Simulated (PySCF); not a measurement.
# Solver options tried on KH

Do solver options change the result for KH, or only the number of cycles?

Program: PySCF 2.14.0. Level of theory: method and basis as typed in the scripts. These are calculated values, not measurements.

2 further runs of the same task are left out: 2 that didn't finish.

### Step 1. Where the work starts

KH: 2 atoms, charge 0, spin multiplicity 1.

Bond lengths: K1–H2 2.605 Å.

### Step 2. The base run

input.py reads:

```python
from pyscf import gto, scf, mp

mol = gto.M(
    atom='K 0 0 0; H 0 0 2.605',
    basis='sto-3g',
    charge=0,
    spin=0,
    verbose=4,
)
mf = scf.RHF(mol)
mf.kernel()
mp.MP2(mf, frozen=5).kernel()
mf.dip_moment()
print('orbital energies (hartree):', mf.mo_energy[..., max(0, mol.nelec[1]-3):mol.nelec[0]+3].round(4))
```

The run is started by

```sh
OMP_NUM_THREADS=1 python input.py
```

The log of this run is left out.

It gives: E(SCF) = -593.539868 Eh, 7 cycles, E(MP2) − E(SCF) = -0.03746 Eh, μ = 6.43 D (of the SCF density).

The bond length is a typed value, not an optimised one.

### Step 3. Initial guess 1e

Edit 1 changes initial guess: minao → 1e.

Changes to input.py since step 2:

```diff
@@ -10,2 +10,3 @@
 mf = scf.RHF(mol)
+mf.init_guess = '1e'
 mf.kernel()
```

The run is started by

```sh
OMP_NUM_THREADS=1 python input.py
```

The program printed:

```text
PySCF version 2.14.0

[INPUT] verbose = 4
[INPUT] num. atoms = 2
[INPUT] num. electrons = 20
[INPUT] charge = 0
[INPUT] spin (= nelec alpha-beta = 2S) = 0
[INPUT] symmetry False subgroup None
[INPUT] Mole.unit = angstrom
[INPUT] Symbol           X                Y                Z      unit          X                Y                Z       unit  Magmom
[INPUT]  1 K      0.000000000000   0.000000000000   0.000000000000 AA    0.000000000000   0.000000000000   0.000000000000 Bohr   0.0
[INPUT]  2 H      0.000000000000   0.000000000000   2.605000000000 AA    0.000000000000   0.000000000000   4.922736554492 Bohr   0.0

nuclear repulsion = 3.85964184548177
number of shells = 8
number of NR pGTOs = 42
number of NR cGTOs = 14
basis = sto-3g
ecp = {}

******** <class 'pyscf.scf.hf.RHF'> ********
method = RHF
initial guess = 1e
damping factor = 0
level_shift factor = 0
DIIS = <class 'pyscf.scf.diis.CDIIS'>
diis_start_cycle = 1
diis_space = 8
diis_damp = 0
SCF conv_tol = 1e-09
SCF conv_tol_grad = None
SCF max_cycles = 50
direct_scf = True
direct_scf_tol = 1e-13
Set gradient conv threshold to 3.16228e-05
Initial guess from hcore.
  HOMO = -6.28573773581455  LUMO = -6.06252573658012  gap/eV = 6.07391
init E= -592.145466397286
  HOMO = -0.169499572633827  LUMO = 0.137400599846277  gap/eV = 8.35118
cycle= 1 E= -593.453070945892  delta_E= -1.31  |g|= 0.319  |ddm|=  4.8
  HOMO = -0.0266476361067104  LUMO = 0.146119718844385  gap/eV = 4.70124
cycle= 2 E= -593.536083890735  delta_E= -0.083  |g|= 0.0784  |ddm|= 1.33
  HOMO = -0.127873765894028  LUMO = 0.174277883886864  gap/eV = 8.22197
cycle= 3 E= -593.539669668415  delta_E= -0.00359  |g|= 0.0176  |ddm|= 0.204
  HOMO = -0.132079296258295  LUMO = 0.174627774816903  gap/eV = 8.34592
cycle= 4 E= -593.5398630362  delta_E= -0.000193  |g|= 0.00207  |ddm|= 0.0476
  HOMO = -0.128355178527236  LUMO = 0.173969105421166  gap/eV = 8.22666
cycle= 5 E= -593.539868085121  delta_E= -5.05e-06  |g|= 0.000403  |ddm|= 0.00915
  HOMO = -0.128508499451301  LUMO = 0.174185380628164  gap/eV = 8.23672
cycle= 6 E= -593.539868308519  delta_E= -2.23e-07  |g|= 7.22e-05  |ddm|= 0.00193
  HOMO = -0.128424311606878  LUMO = 0.174151515993482  gap/eV = 8.23351
cycle= 7 E= -593.539868317739  delta_E= -9.22e-09  |g|= 8.09e-06  |ddm|= 0.000473
  HOMO = -0.128413928594256  LUMO = 0.174149361371042  gap/eV = 8.23317
cycle= 8 E= -593.539868317805  delta_E= -6.56e-11  |g|= 1.25e-06  |ddm|= 3.74e-05
  HOMO = -0.12841411024281  LUMO = 0.17414945289374  gap/eV = 8.23317
Extra cycle  E= -593.539868317805  delta_E= -5.68e-13  |g|= 3.73e-07  |ddm|= 2.13e-06
converged SCF energy = -593.539868317805

******** <class 'pyscf.mp.mp2.RMP2'> ********
nocc = 5, nmo = 9
frozen orbitals 5
E(RMP2) = -593.577324370375  E_corr = -0.0374560525697158
E(SCS-RMP2) = -593.581596156107  E_corr = -0.0417278383020162
E_corr(same-spin) = -0.00371472090189545
E_corr(oppo-spin) = -0.0337413316678203
Dipole moment(X, Y, Z, Debye): -0.00000, -0.00000, -6.43109
orbital energies (hartree): [-0.8855 -0.8793 -0.1284  0.1741  0.3445  0.3445]
```

It took 0.57 s on 1 thread of Arm Neoverse V2, shared host.

This run: E(SCF) = -593.539868 Eh (no change), 8 cycles, E(MP2) − E(SCF) = -0.03746 Eh, μ = 6.43 D (of the SCF density).

### Step 4. Initial guess core

Edit 2 changes initial guess: minao → core.

Changes to input.py since step 2:

```diff
@@ -10,2 +10,3 @@
 mf = scf.RHF(mol)
+mf.init_guess = 'core'
 mf.kernel()
```

The run is started by

```sh
OMP_NUM_THREADS=1 python input.py
```

The program printed:

```text
[... 22 set-up lines left out, the same as in an earlier log ...]
initial guess = core
[... 12 set-up lines left out, the same as in an earlier log ...]
Initial guess from minao.
init E= -592.949240101037
  HOMO = -0.202646613721499  LUMO = 0.05459705234753  gap/eV = 6.99996
cycle= 1 E= -593.508462698648  delta_E= -0.559  |g|= 0.165  |ddm|= 1.29
  HOMO = -0.0637488675381225  LUMO = 0.162357317125167  gap/eV = 6.15266
cycle= 2 E= -593.539161482537  delta_E= -0.0307  |g|= 0.0359  |ddm|= 0.787
  HOMO = -0.125406867465785  LUMO = 0.174735610949735  gap/eV = 8.16729
cycle= 3 E= -593.539850306428  delta_E= -0.000689  |g|= 0.00509  |ddm|= 0.0902
  HOMO = -0.129189693651364  LUMO = 0.17411177775942  gap/eV = 8.25325
cycle= 4 E= -593.539867112246  delta_E= -1.68e-05  |g|= 0.00106  |ddm|= 0.013
  HOMO = -0.12851956149316  LUMO = 0.174120883300272  gap/eV = 8.23527
cycle= 5 E= -593.539868283549  delta_E= -1.17e-06  |g|= 0.000154  |ddm|= 0.00416
  HOMO = -0.128437130817121  LUMO = 0.17415010898184  gap/eV = 8.23382
cycle= 6 E= -593.53986831689  delta_E= -3.33e-08  |g|= 2.44e-05  |ddm|= 0.00079
  HOMO = -0.128413414146496  LUMO = 0.174149105584005  gap/eV = 8.23315
cycle= 7 E= -593.539868317803  delta_E= -9.13e-10  |g|= 1.95e-06  |ddm|= 0.000153
  HOMO = -0.128414048873696  LUMO = 0.174149420693526  gap/eV = 8.23317
Extra cycle  E= -593.539868317805  delta_E= -2.05e-12  |g|= 5.63e-07  |ddm|= 4.22e-06
converged SCF energy = -593.539868317805

******** <class 'pyscf.mp.mp2.RMP2'> ********
nocc = 5, nmo = 9
frozen orbitals 5
E(RMP2) = -593.577324392891  E_corr = -0.0374560750857719
E(SCS-RMP2) = -593.581596183192  E_corr = -0.0417278653865685
E_corr(same-spin) = -0.00371472082656664
E_corr(oppo-spin) = -0.0337413542592052
Dipole moment(X, Y, Z, Debye): -0.00000,  0.00000, -6.43109
orbital energies (hartree): [-0.8855 -0.8793 -0.1284  0.1741  0.3445  0.3445]
```

Run time: 0.6 s. Hardware: 1 thread of Arm Neoverse V2, shared host.

Outcome: E(SCF) = -593.539868 Eh (no change), 7 cycles, E(MP2) − E(SCF) = -0.03746 Eh, μ = 6.43 D (of the SCF density).

### Step 5. Cycle limit 8

Edit 3 changes cycle limit: 50 → 8.

Changes to input.py since step 2:

```diff
@@ -10,2 +10,3 @@
 mf = scf.RHF(mol)
+mf.max_cycle = 8
 mf.kernel()
```

The run is started by

```sh
OMP_NUM_THREADS=1 python input.py
```

The program printed:

```text
[... 22 set-up lines left out, the same as in an earlier log ...]
initial guess = minao
[... 8 set-up lines left out, the same as in an earlier log ...]
SCF max_cycles = 8
[... 4 set-up lines left out, the same as in an earlier log ...]
init E= -592.949240101037
  HOMO = -0.202646613721499  LUMO = 0.05459705234753  gap/eV = 6.99996
cycle= 1 E= -593.508462698648  delta_E= -0.559  |g|= 0.165  |ddm|= 1.29
  HOMO = -0.0637488675381225  LUMO = 0.162357317125167  gap/eV = 6.15266
cycle= 2 E= -593.539161482537  delta_E= -0.0307  |g|= 0.0359  |ddm|= 0.787
  HOMO = -0.125406867465785  LUMO = 0.174735610949735  gap/eV = 8.16729
cycle= 3 E= -593.539850306428  delta_E= -0.000689  |g|= 0.00509  |ddm|= 0.0902
  HOMO = -0.129189693651364  LUMO = 0.17411177775942  gap/eV = 8.25325
cycle= 4 E= -593.539867112246  delta_E= -1.68e-05  |g|= 0.00106  |ddm|= 0.013
  HOMO = -0.12851956149316  LUMO = 0.174120883300272  gap/eV = 8.23527
cycle= 5 E= -593.539868283549  delta_E= -1.17e-06  |g|= 0.000154  |ddm|= 0.00416
  HOMO = -0.128437130817121  LUMO = 0.17415010898184  gap/eV = 8.23382
cycle= 6 E= -593.53986831689  delta_E= -3.33e-08  |g|= 2.44e-05  |ddm|= 0.00079
  HOMO = -0.128413414146496  LUMO = 0.174149105584005  gap/eV = 8.23315
cycle= 7 E= -593.539868317803  delta_E= -9.13e-10  |g|= 1.95e-06  |ddm|= 0.000153
  HOMO = -0.128414048873696  LUMO = 0.174149420693526  gap/eV = 8.23317
Extra cycle  E= -593.539868317805  delta_E= -2.05e-12  |g|= 5.63e-07  |ddm|= 4.22e-06
converged SCF energy = -593.539868317805

******** <class 'pyscf.mp.mp2.RMP2'> ********
nocc = 5, nmo = 9
frozen orbitals 5
E(RMP2) = -593.577324392891  E_corr = -0.0374560750857719
E(SCS-RMP2) = -593.581596183192  E_corr = -0.0417278653865685
E_corr(same-spin) = -0.00371472082656664
E_corr(oppo-spin) = -0.0337413542592052
Dipole moment(X, Y, Z, Debye): -0.00000,  0.00000, -6.43109
orbital energies (hartree): [-0.8855 -0.8793 -0.1284  0.1741  0.3445  0.3445]
```

Wall time 0.6 s (1 thread of Arm Neoverse V2, shared host).

Result: E(SCF) = -593.539868 Eh (no change), 7 cycles, E(MP2) − E(SCF) = -0.03746 Eh, μ = 6.43 D (of the SCF density).

### Step 6. Convergence threshold 1e-05 hartree

Edit 4 changes convergence threshold: default → 1e-05 hartree.

Changes to input.py since step 2:

```diff
@@ -10,2 +10,3 @@
 mf = scf.RHF(mol)
+mf.conv_tol = 1e-05
 mf.kernel()
```

The run is started by

```sh
OMP_NUM_THREADS=1 python input.py
```

The program printed:

```text
[... 29 set-up lines left out, the same as in an earlier log ...]
SCF conv_tol = 1e-05
[... 4 set-up lines left out, the same as in an earlier log ...]
Set gradient conv threshold to 0.00316228
[... 1 set-up line left out, the same as in an earlier log ...]
init E= -592.949240101037
  HOMO = -0.202646613721499  LUMO = 0.05459705234753  gap/eV = 6.99996
cycle= 1 E= -593.508462698648  delta_E= -0.559  |g|= 0.165  |ddm|= 1.29
  HOMO = -0.0637488675381225  LUMO = 0.162357317125167  gap/eV = 6.15266
cycle= 2 E= -593.539161482537  delta_E= -0.0307  |g|= 0.0359  |ddm|= 0.787
  HOMO = -0.125406867465785  LUMO = 0.174735610949735  gap/eV = 8.16729
cycle= 3 E= -593.539850306428  delta_E= -0.000689  |g|= 0.00509  |ddm|= 0.0902
  HOMO = -0.129189693651364  LUMO = 0.17411177775942  gap/eV = 8.25325
cycle= 4 E= -593.539867112246  delta_E= -1.68e-05  |g|= 0.00106  |ddm|= 0.013
  HOMO = -0.12851956149316  LUMO = 0.174120883300272  gap/eV = 8.23527
cycle= 5 E= -593.539868283549  delta_E= -1.17e-06  |g|= 0.000154  |ddm|= 0.00416
  HOMO = -0.128429019783902  LUMO = 0.174140022177088  gap/eV = 8.23332
Extra cycle  E= -593.539868313252  delta_E= -2.97e-08  |g|= 5.16e-05  |ddm|= 0.000594
converged SCF energy = -593.539868313252

******** <class 'pyscf.mp.mp2.RMP2'> ********
nocc = 5, nmo = 9
frozen orbitals 5
E(RMP2) = -593.577329024324  E_corr = -0.037460711072062
E(SCS-RMP2) = -593.58160163507  E_corr = -0.0417333218178457
E_corr(same-spin) = -0.00371484400226384
E_corr(oppo-spin) = -0.0337458670697981
Dipole moment(X, Y, Z, Debye): -0.00000,  0.00000, -6.43024
orbital energies (hartree): [-0.8855 -0.8793 -0.1284  0.1741  0.3445  0.3445]
```

It took 0.59 s on 1 thread of Arm Neoverse V2, shared host.

Outcome: E(SCF) = -593.539868 Eh (no change), 5 cycles, E(MP2) − E(SCF) = -0.03746 Eh, μ = 6.43 D (of the SCF density).

### Step 7. Comparison

| run | E(SCF) (hartree) | from base (eV) | cycles | gap (eV) | SCF dipole (D) | after the SCF |
| --- | --- | --- | --- | --- | --- | --- |
| base | -593.539868 | 0 | 7 | 8.23 | 6.43 | MP2 correlation -1.019 eV, core frozen |
| initial guess 1e | -593.539868 | 0.0000 | 8 | 8.23 | 6.43 | MP2 correlation -1.019 eV, core frozen |
| initial guess core | -593.539868 | 0.0000 | 7 | 8.23 | 6.43 | MP2 correlation -1.019 eV, core frozen |
| cycle limit 8 | -593.539868 | 0.0000 | 7 | 8.23 | 6.43 | MP2 correlation -1.019 eV, core frozen |
| convergence threshold 1e-05 hartree | -593.539868 | 0.0000 | 5 | 8.23 | 6.43 | MP2 correlation -1.019 eV, core frozen |

Wall time on 1 thread of Arm Neoverse V2, shared host, start-up included: base 0.63 s; initial guess 1e 0.57 s; initial guess core 0.6 s; cycle limit 8 0.6 s; convergence threshold 1e-05 hartree 0.59 s.

Distance from each run's final energy (log10 hartree) by cycle:

```csv
run,cycle 1,cycle 2,cycle 3,cycle 5,cycle 8,cycle 12
base,-1.5,-3.2,-4.7,-7.5,done,done
initial guess 1e,-1.1,-2.4,-3.7,-6.6,< -11,done
initial guess core,-1.5,-3.2,-4.7,-7.5,done,done
cycle limit 8,-1.5,-3.2,-4.7,-7.5,done,done
convergence threshold 1e-05 hartree,-1.5,-3.2,-4.7,-7.5,done,done
```

**Reading.** The SCF energy stays the same, to the digits that matter, with initial guess 1e or initial guess core or cycle limit 8 or convergence threshold 1e-05 hartree. PySCF falls back to minao for a guess that it doesn't know or can't read, so that run repeats the base. With initial guess 1e, initial guess core, cycle limit 8 the path hardly changes: 7 to 8 cycles against 7.
